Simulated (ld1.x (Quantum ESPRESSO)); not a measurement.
# Pseudopotential generation for Cr: TM, PBE

Do these settings give a usable potential? It is generated, then checked for transferability, scattering, ghosts and hardness.

Method: ld1.x (Quantum ESPRESSO) 7.5, PBE, scalar-relativistic.

## (1) The design

The settings as typed:

```json
{
 "element": "chromium (Cr, Z = 24)",
 "type": "norm-conserving Troullier–Martins (Kleinman–Bylander form)",
 "frozen core": "[Ar]",
 "valence charge": "6",
 "reference configuration": "3d3 4s0 4p0 (charge +3)",
 "partial waves": "4s (bound, empty): rc 1.85 bohr; 3d (bound): rc 2.10 bohr; 4p (bound, empty): rc 1.85 bohr",
 "local potential": "the p channel",
 "core correction": "Bessel-smoothed model core inside 1.60 bohr"
}
```

An earlier all-electron run gives the scale for the radii.

All-electron outer shells of the reference configuration (PBE, scalar-relativistic, ld1.x):

| shell | level (eV) | outermost node (bohr) | outermost maximum (bohr) |
| --- | --- | --- | --- |
| 3p | -83.74 | 0.33 | 0.79 |
| 3d | -39.12 | – | 0.80 |
| 4s | -28.99 | 1.08 | 2.19 |
| 4p | -22.65 | 1.16 | 2.48 |
| 4f | -8.69 | – | 4.25 |

## (2) Generation

Input file Cr.in:

```
 &input
   title='Cr', zed=24., rel=1, dft='PBE', iswitch=3,
   config='[Ar] 3d3 4s0 4p0',
   nld=3, rlderiv=2.30, eminld=-5.0, emaxld=5.0, deld=0.02
 /
 &inputp
   pseudotype=2, tm=.true., lloc=1,
   nlcc=.true., new_core_ps=.true., rcore=1.60,
   file_pseudopw='Cr.UPF', file_wfcaegen='ae.wfc', file_wfcncgen='nc.wfc', file_beta='beta', file_chi='chi'
 /
3
4S  1  0   0.00   0.00  1.85  1.85  0.0
3D  3  2   3.00   0.00  2.10  2.10  0.0
4P  2  1   0.00   0.00  1.85  1.85  0.0
 &test
   configts(1)='3d3 4s0 4p0'
 /
```

On the command line:

```console
$ ld1.x < Cr.in > Cr.out
```

What the program wrote to Cr.out (without the banner and most projector matrices):

```text
     Program LD1 v.7.5
     --------------------------- All-electron run ----------------------------

     Cr
     scalar relativistic calculation

     atomic number is 24.00
     dft =PBE   lsd =0 sic =0 latt =0  beta=0.20 tr2=1.0E-14
     Exchange-correlation= PBE
                           (   1   4   3   4   0   0   0)
     mesh =1183 r(mesh) =  99.18097 a.u. xmin = -7.00 dx = 0.01250
     1 Ry =  13.60569312 eV, c = 137.03599908

     n l     nl                  e(Ry)          e(Ha)          e(eV)
     1 0     1S 1( 2.00)      -435.1553      -217.5777     -5920.5897
     2 0     2S 1( 2.00)       -52.0102       -26.0051      -707.6343
     2 1     2P 1( 6.00)       -44.1806       -22.0903      -601.1072
     3 0     3S 1( 2.00)        -8.2842        -4.1421      -112.7127
     3 1     3P 1( 6.00)        -6.1549        -3.0775       -83.7420
     3 2     3D 1( 3.00)        -2.8753        -1.4377       -39.1208
     4 0     4S 1( 0.00)        -2.1308        -1.0654       -28.9915
     4 1     4P 1( 0.00)        -1.6650        -0.8325       -22.6541

     final scf error:  7.3E-15 reached in  20 iterations

     Etot =   -2097.111372 Ry,   -1048.555686 Ha,  -28532.653769 eV

     Ekin =    2118.531115 Ry,    1059.265558 Ha,   28824.084223 eV
     Encl =   -4944.291719 Ry,   -2472.145859 Ha,  -67270.515838 eV
     Eh   =     823.731487 Ry,     411.865743 Ha,   11207.437824 eV
     Exc  =     -95.082255 Ry,     -47.541127 Ha,   -1293.659979 eV

     normalization and overlap integrals

     s(1S/1S) =  1.000000  <r> =   0.0636  <r2> =    0.0054  r(max) =   0.0417
     s(2S/2S) =  1.000000  <r> =   0.2931  <r2> =    0.1015  r(max) =   0.2428
     s(2P/2P) =  1.000000  <r> =   0.2599  <r2> =    0.0831  r(max) =   0.1988
     s(3S/3S) =  1.000000  <r> =   0.8879  <r2> =    0.9074  r(max) =   0.7764
     s(3P/3P) =  1.000000  <r> =   0.9381  <r2> =    1.0318  r(max) =   0.7862
     s(3D/3D) =  1.000000  <r> =   1.1076  <r2> =    1.5322  r(max) =   0.7961
     s(4S/4S) =  1.000000  <r> =   2.4212  <r2> =    6.5953  r(max) =   2.1912
     s(4P/4P) =  1.000000  <r> =   2.7504  <r2> =    8.5421  r(max) =   2.4829

     ------------------------ End of All-electron run ------------------------

     --------------------- Generating NC pseudopotential ---------------------

      Generating local pot.: lloc=1, matching radius rcloc =   1.8500

      Computing core charge for nlcc:

       r > 1.60 : true rho core
      Core charge pseudized with two Bessel functions
      Integrated core pseudo-charge :   6.90

      Wfc   4S  rcut= 1.863  Using Troullier-Martins method

      Wfc   3D  rcut= 2.111  Using Troullier-Martins method

     ------------------- End of pseudopotential generation -------------------

     [... the all-electron block is printed once more ...]


     Computing logarithmic derivative in   2.28923
     Computing logarithmic derivative in   2.28923
     Computing the partial wave expansion
     R is outside the sphere for l=    0 j= 0.00
       no projector for channel:   1
     R is outside the sphere for l=    2 j= 0.00

     ---------------------- Testing the pseudopotential ----------------------

     Cr
     scalar relativistic calculation

     atomic number is 24.00   valence charge is  6.00
     dft =PBE   lsd =0 sic =0 latt =0  beta=0.20 tr2=1.0E-14
     mesh =1183 r(mesh) =  99.18097 xmin = -7.00 dx = 0.01250

     n l     nl             e AE (Ry)        e PS (Ry)    De AE-PS (Ry)
     3 2     3D   1( 3.00)       -2.87533       -2.87533        0.00000
     1 0     4S   1( 0.00)       -2.13084       -2.13084       -0.00000
     2 1     4P   1( 0.00)       -1.66504       -1.66504       -0.00001

     eps = 2.4E-16  iter =  4

     Etot =   -2097.111372 Ry,   -1048.555686 Ha,  -28532.653769 eV
     Etotps =   -25.040407 Ry,     -12.520204 Ha,    -340.692095 eV

     Ekin =      26.167304 Ry,      13.083652 Ha,     356.024309 eV
     Encl =     -19.198152 Ry,      -9.599076 Ha,    -261.204169 eV
     Ehrt =       6.886397 Ry,       3.443199 Ha,      93.694209 eV
     Ecxc =     -14.622609 Ry,      -7.311304 Ha,    -198.950728 eV
     (Ecc =      -9.794155 Ry,      -4.897077 Ha,    -133.256264 eV)
     Epseu=     -24.273347 Ry,     -12.136674 Ha,    -330.255715 eV

     ---------------------- End of pseudopotential test ----------------------
```

Wall time 1.1 s (1 thread of Neoverse-V2, shared host). (Generation and the later configuration tests together.)

Partial waves on a coarse radial grid (AE all-electron, PS pseudo):

| r (bohr) | 4p AE | 4p PS |
| --- | --- | --- |
| 0.105 | 0.1788 | 0.0129 |
| 0.210 | 0.1719 | 0.0484 |
| 0.315 | 0.0081 | 0.0982 |
| 0.420 | -0.1676 | 0.1507 |
| 0.525 | -0.2894 | 0.1950 |
| 0.630 | -0.3432 | 0.2244 |
| 0.735 | -0.3369 | 0.2379 |
| 0.840 | -0.2857 | 0.2399 |
| 0.945 | -0.2050 | 0.2370 |
| 1.050 | -0.1075 | 0.2357 |
| 1.155 | -0.0028 | 0.2414 |
| 1.260 | 0.1022 | 0.2579 |
| 1.365 | 0.2028 | 0.2881 |
| 1.470 | 0.2960 | 0.3332 |
| 1.575 | 0.3799 | 0.3910 |
| 1.680 | 0.4535 | 0.4552 |
| 1.785 | 0.5165 | 0.5165 |
| 1.890 | 0.5689 | 0.5689 |
| 1.995 | 0.6109 | 0.6109 |
| 2.100 | 0.6433 | 0.6433 |
| 2.205 | 0.6665 | 0.6665 |
| 2.310 | 0.6815 | 0.6815 |
| 2.415 | 0.6889 | 0.6889 |
| 2.520 | 0.6895 | 0.6895 |
| 2.625 | 0.6843 | 0.6843 |
| 2.730 | 0.6740 | 0.6740 |

## (3) Testing the new file in other configurations

Input file Cr.test.in:

```
 &input
   title='Cr', zed=24., rel=1, dft='PBE', iswitch=2,
   config='[Ar] 3d3 4s0 4p0'
 /
 &test
   file_pseudo='Cr.UPF', nconf=8,
   configts(1)='3d3 4s0 4p0',
   configts(2)='3d5 4s1 4p0',
   configts(3)='3d5 4s0 4p0',
   configts(4)='3d4 4s0 4p0',
   configts(5)='3d5.5 4s0.5 4p0',
   configts(6)='3d5 4s0.5 4p0',
   configts(7)='3d4 4s2 4p0',
   configts(8)='3d5 4s0 4p1'
 /
```

On the command line:

```console
$ ld1.x < Cr.test.in > Cr.test.out
```

Cr.test.out, the pseudopotential blocks:

```text
     ---------------------- Testing the pseudopotential ----------------------

     Cr
     scalar relativistic calculation

     atomic number is 24.00   valence charge is  6.00
     dft =PBE   lsd =0 sic =0 latt =0  beta=0.20 tr2=1.0E-14
     mesh =1183 r(mesh) =  99.18097 xmin = -7.00 dx = 0.01250

     n l     nl             e AE (Ry)        e PS (Ry)    De AE-PS (Ry)
     3 2     3D   1( 3.00)       -2.87533       -2.87533        0.00000
     1 0     4S   1( 0.00)       -2.13084       -2.13084       -0.00000
     2 1     4P   1( 0.00)       -1.66504       -1.66504       -0.00001

     eps = 4.2E-17  iter =  4

     Etot =   -2097.111372 Ry,   -1048.555686 Ha,  -28532.653769 eV
     Etotps =   -25.040407 Ry,     -12.520204 Ha,    -340.692094 eV

     Ekin =      26.167304 Ry,      13.083652 Ha,     356.024308 eV
     Encl =     -19.198152 Ry,      -9.599076 Ha,    -261.204169 eV
     Ehrt =       6.886397 Ry,       3.443199 Ha,      93.694208 eV
     Ecxc =     -14.622609 Ry,      -7.311304 Ha,    -198.950728 eV
     (Ecc =      -9.794155 Ry,      -4.897077 Ha,    -133.256264 eV)
     Epseu=     -24.273347 Ry,     -12.136674 Ha,    -330.255714 eV

     ---------------------- End of pseudopotential test ----------------------

     ---------------------- Testing the pseudopotential ----------------------

     Cr
     [...]
     n l     nl             e AE (Ry)        e PS (Ry)    De AE-PS (Ry)
     3 2     3D   1( 5.00)       -0.21409       -0.17609       -0.03800  !
     1 0     4S   1( 1.00)       -0.29450       -0.30940        0.01489  !
     2 1     4P   1( 0.00)       -0.07265       -0.08734        0.01469  !

     eps = 2.8E-15  iter = 16

     Etot =   -2101.058399 Ry,   -1050.529200 Ha,  -28586.355814 eV
     Etotps =   -28.908588 Ry,     -14.454294 Ha,    -393.321380 eV
     dEtot_ae =      -3.947027 Ry
     dEtot_ps =      -3.868181 Ry,   Delta E=      -0.078846 Ry

     [...]
     ---------------------- End of pseudopotential test ----------------------

     ---------------------- Testing the pseudopotential ----------------------

     Cr
     [...]
     n l     nl             e AE (Ry)        e PS (Ry)    De AE-PS (Ry)
     3 2     3D   1( 5.00)       -0.72577       -0.66476       -0.06100  !
     1 0     4S   1( 0.00)       -0.73147       -0.74113        0.00967  !
     2 1     4P   1( 0.00)       -0.44104       -0.45945        0.01841  !

     eps = 6.5E-16  iter = 10

     Etot =   -2100.551196 Ry,   -1050.275598 Ha,  -28579.454958 eV
     Etotps =   -28.388388 Ry,     -14.194194 Ha,    -386.243692 eV
     dEtot_ae =      -3.439824 Ry
     dEtot_ps =      -3.347981 Ry,   Delta E=      -0.091843 Ry

     [...]
     ---------------------- End of pseudopotential test ----------------------

     ---------------------- Testing the pseudopotential ----------------------

     Cr
     [...]
     n l     nl             e AE (Ry)        e PS (Ry)    De AE-PS (Ry)
     3 2     3D   1( 4.00)       -1.67988       -1.62593       -0.05395  !
     1 0     4S   1( 0.00)       -1.37009       -1.36562       -0.00448
     2 1     4P   1( 0.00)       -0.98872       -0.99292        0.00420

     eps = 2.9E-17  iter =  9

     Etot =   -2099.371357 Ry,   -1049.685678 Ha,  -28563.402430 eV
     Etotps =   -27.272488 Ry,     -13.636244 Ha,    -371.061101 eV
     dEtot_ae =      -2.259985 Ry
     dEtot_ps =      -2.232081 Ry,   Delta E=      -0.027904 Ry

     [...]
     ---------------------- End of pseudopotential test ----------------------

     ---------------------- Testing the pseudopotential ----------------------

     Cr
     [...]
     n l     nl             e AE (Ry)        e PS (Ry)    De AE-PS (Ry)
     3 2     3D   1( 5.50)       -0.14274       -0.11920       -0.02354  !
     1 0     4S   1( 0.50)       -0.27284       -0.29844        0.02560  !
     2 1     4P   1( 0.00)       -0.06427       -0.08355        0.01928  !

     eps = 6.4E-15  iter = 21

     Etot =   -2101.005039 Ry,   -1050.502520 Ha,  -28585.629816 eV
     Etotps =   -28.829586 Ry,     -14.414793 Ha,    -392.246502 eV
     dEtot_ae =      -3.893668 Ry
     dEtot_ps =      -3.789179 Ry,   Delta E=      -0.104489 Ry

     [...]
     ---------------------- End of pseudopotential test ----------------------

     ---------------------- Testing the pseudopotential ----------------------

     Cr
     [...]
     n l     nl             e AE (Ry)        e PS (Ry)    De AE-PS (Ry)
     3 2     3D   1( 5.00)       -0.45608       -0.40722       -0.04887  !
     1 0     4S   1( 0.50)       -0.50443       -0.51773        0.01330  !
     2 1     4P   1( 0.00)       -0.24687       -0.26466        0.01779  !

     eps = 5.5E-15  iter = 12

     Etot =   -2100.859459 Ry,   -1050.429729 Ha,  -28583.649091 eV
     Etotps =   -28.702511 Ry,     -14.351255 Ha,    -390.517553 eV
     dEtot_ae =      -3.748087 Ry
     dEtot_ps =      -3.662104 Ry,   Delta E=      -0.085983 Ry

     [...]
     ---------------------- End of pseudopotential test ----------------------

     ---------------------- Testing the pseudopotential ----------------------

     Cr
     [...]
     n l     nl             e AE (Ry)        e PS (Ry)    De AE-PS (Ry)
     3 2     3D   1( 4.00)       -0.44061       -0.40040       -0.04021  !
     1 0     4S   1( 2.00)       -0.36103       -0.36369        0.00266
     2 1     4P   1( 0.00)       -0.10368       -0.11111        0.00743  !

     eps = 5.9E-15  iter = 10

     Etot =   -2101.065740 Ry,   -1050.532870 Ha,  -28586.455691 eV
     Etotps =   -28.966576 Ry,     -14.483288 Ha,    -394.110349 eV
     dEtot_ae =      -3.954368 Ry
     dEtot_ps =      -3.926169 Ry,   Delta E=      -0.028199 Ry

     [...]
     ---------------------- End of pseudopotential test ----------------------

     ---------------------- Testing the pseudopotential ----------------------

     Cr
     [...]
     n l     nl             e AE (Ry)        e PS (Ry)    De AE-PS (Ry)
     3 2     3D   1( 5.00)       -0.31390       -0.25986       -0.05404  !
     1 0     4S   1( 0.00)       -0.36372       -0.36993        0.00621  !
     2 1     4P   1( 1.00)       -0.12692       -0.13590        0.00898  !

     eps = 2.3E-16  iter = 16

     Etot =   -2100.829013 Ry,   -1050.414507 Ha,  -28583.234856 eV
     Etotps =   -28.680442 Ry,     -14.340221 Ha,    -390.217287 eV
     dEtot_ae =      -3.717641 Ry
     dEtot_ps =      -3.640034 Ry,   Delta E=      -0.077607 Ry

     [...]
     ---------------------- End of pseudopotential test ----------------------
```

The tests as a table, with energies relative to 3d3 4s0 4p0.

| valence configuration | charge | ΔE all-electron (eV) | error AE − PS (meV) |
| --- | --- | --- | --- |
| 3d5 4s1 4p0 | 0 | -53.702 | -1073 |
| 3d5 4s0 4p0 | +1 | -46.801 | -1250 |
| 3d4 4s0 4p0 | +2 | -30.749 | -380 |
| 3d5.5 4s0.5 4p0 | 0 | -52.976 | -1422 |
| 3d5 4s0.5 4p0 | +0.5 | -50.995 | -1170 |
| 3d4 4s2 4p0 | 0 | -53.802 | -384 |
| 3d5 4s0 4p1 | 0 | -50.581 | -1056 |

## (4) Scattering by logarithmic derivatives

Taken from the files of the generation run. The phase is arctan(r·u′/u) with u = r·R, unwrapped, with energies in Ry. A pole is an energy at which the radial function vanishes at the test radius. The pseudo phase is shifted by a multiple of π to meet the all-electron one at the reference energy. Levels narrower than the energy grid can be missing from the poles. The last column is the largest difference on the grid between −1 and +1 Ry.

| channel | radius (bohr) | reference (Ry) | poles AE | poles PS | window around the reference with phases within 0.05 rad (Ry) | largest difference near zero (rad) |
| --- | --- | --- | --- | --- | --- | --- |
| s | 2.29 | -2.13 | 0.97 | 0.76 | below 2.9 | 0.018 |
| p | 2.29 | -1.67 | 2.06 | 0.08 | below -1.2 | 1.535 |
| d | 2.29 | -2.88 | -2.65, 3.64 | -2.64 | -3.0 to -1.9 | 1.602 |

Phases (rad) along the scan:

| E (Ry) | d AE | d PS | s AE | s PS |
| --- | --- | --- | --- | --- |
| -5.00 | 1.313 | 1.321 | 1.266 | 1.259 |
| -4.48 | 1.280 | 1.291 | 1.221 | 1.214 |
| -3.96 | 1.222 | 1.240 | 1.152 | 1.145 |
| -3.44 | 1.063 | 1.094 | 1.037 | 1.030 |
| -2.92 | -0.991 | -0.988 | 0.807 | 0.801 |
| -2.40 | -1.706 | -1.683 | 0.260 | 0.258 |
| -1.88 | -1.838 | -1.790 | -0.618 | -0.620 |
| -1.36 | -1.948 | -1.859 | -1.111 | -1.117 |
| -0.84 | -2.106 | -1.930 | -1.322 | -1.331 |
| -0.32 | -2.424 | -2.022 | -1.432 | -1.443 |
| 0.20 | -3.162 | -2.160 | -1.502 | -1.515 |
| 0.72 | -3.968 | -2.398 | -1.551 | -1.567 |
| 1.24 | -4.326 | -2.836 | -1.591 | -1.611 |
| 1.76 | -4.489 | -3.467 | -1.625 | -1.651 |
| 2.28 | -4.582 | -3.954 | -1.658 | -1.692 |
| 2.80 | -4.643 | -4.219 | -1.692 | -1.738 |
| 3.32 | -4.688 | -4.368 | -1.730 | -1.799 |
| 3.84 | -4.726 | -4.459 | -1.778 | -1.890 |
| 4.36 | -4.760 | -4.521 | -1.845 | -2.054 |
| 4.88 | -4.794 | -4.566 | -1.949 | -2.437 |

## (5) Plane-wave convergence, by spherical Bessel functions

A separate test, outside the generator: the pseudo-atom's Hamiltonian at the reference potential is diagonalised in spherical Bessel functions j_l(qr) that vanish at 20 bohr, with q² up to the cutoff.

All-electron valence levels (Ry): 4s -2.1308, 3d -2.8753, 4p -1.6650. The lowest levels of each channel (Ry) by cutoff; the last column sums, over occupied levels, occupation times the distance from the level at 400 Ry. A positive value at high cutoff is not a bound level.

| cutoff (Ry) | s #1 | s #2 | d #1 | p #1 | f #1 | Σ f·Δε (mRy) |
| --- | --- | --- | --- | --- | --- | --- |
| 8 | -66.8290 | -2.0822 | -1.1888 | -1.5999 | -0.6181 | 5059.5 |
| 15 | -126.6976 | -2.1129 | -1.2532 | -1.6077 | -0.6189 | 4866.4 |
| 25 | -141.3598 | -2.1282 | -2.0025 | -1.6448 | -0.6193 | 2618.5 |
| 45 | -142.4177 | -2.1304 | -2.8406 | -1.6642 | -0.6194 | 104.3 |
| 55 | -142.5416 | -2.1305 | -2.8721 | -1.6642 | -0.6194 | 9.7 |
| 60 | -142.6493 | -2.1305 | -2.8743 | -1.6643 | -0.6194 | 3.2 |
| 70 | -142.7161 | -2.1307 | -2.8750 | -1.6645 | -0.6195 | 0.9 |
| 90 | -143.0311 | -2.1308 | -2.8751 | -1.6649 | -0.6195 | 0.7 |
| 400 | -143.4301 | -2.1309 | -2.8753 | -1.6650 | -0.6195 | 0.0 |

The sum stays within 10 mRy from 55 Ry and within 1 mRy from 70 Ry. The sum leaves out empty levels, which can need more. Ghost test: ghost state, bound below the all-electron valence or empty levels of the same l: s at -1951.5 eV.

## (6) Results

```
                                                quantity                           value
               cutoffs for 10 and 1 mRy, occupied levels                 55 Ry and 70 Ry
                                            bound ghosts                s at -1951.47 eV
                            largest test error (AE − PS)  -1422 meV, for 3d5.5 4s0.5 4p0
largest phase difference near zero energy, channels read                       1.602 rad
```

What this shows: It has a bound ghost (s), a state that the atom doesn't have, and that rules the file out. By total energies transferability is poor: the largest error is 1422 meV on 53.0 eV, for 3d5.5 4s0.5 4p0. By its cutoff, 55 Ry for the looser tolerance, it is of middling hardness. Near zero energy the largest phase difference among the channels read is 1.60 rad, in the d channel. In the p channel the atom's pole at 2.06 Ry sits lower, at 0.08 Ry, in the pseudo curve.
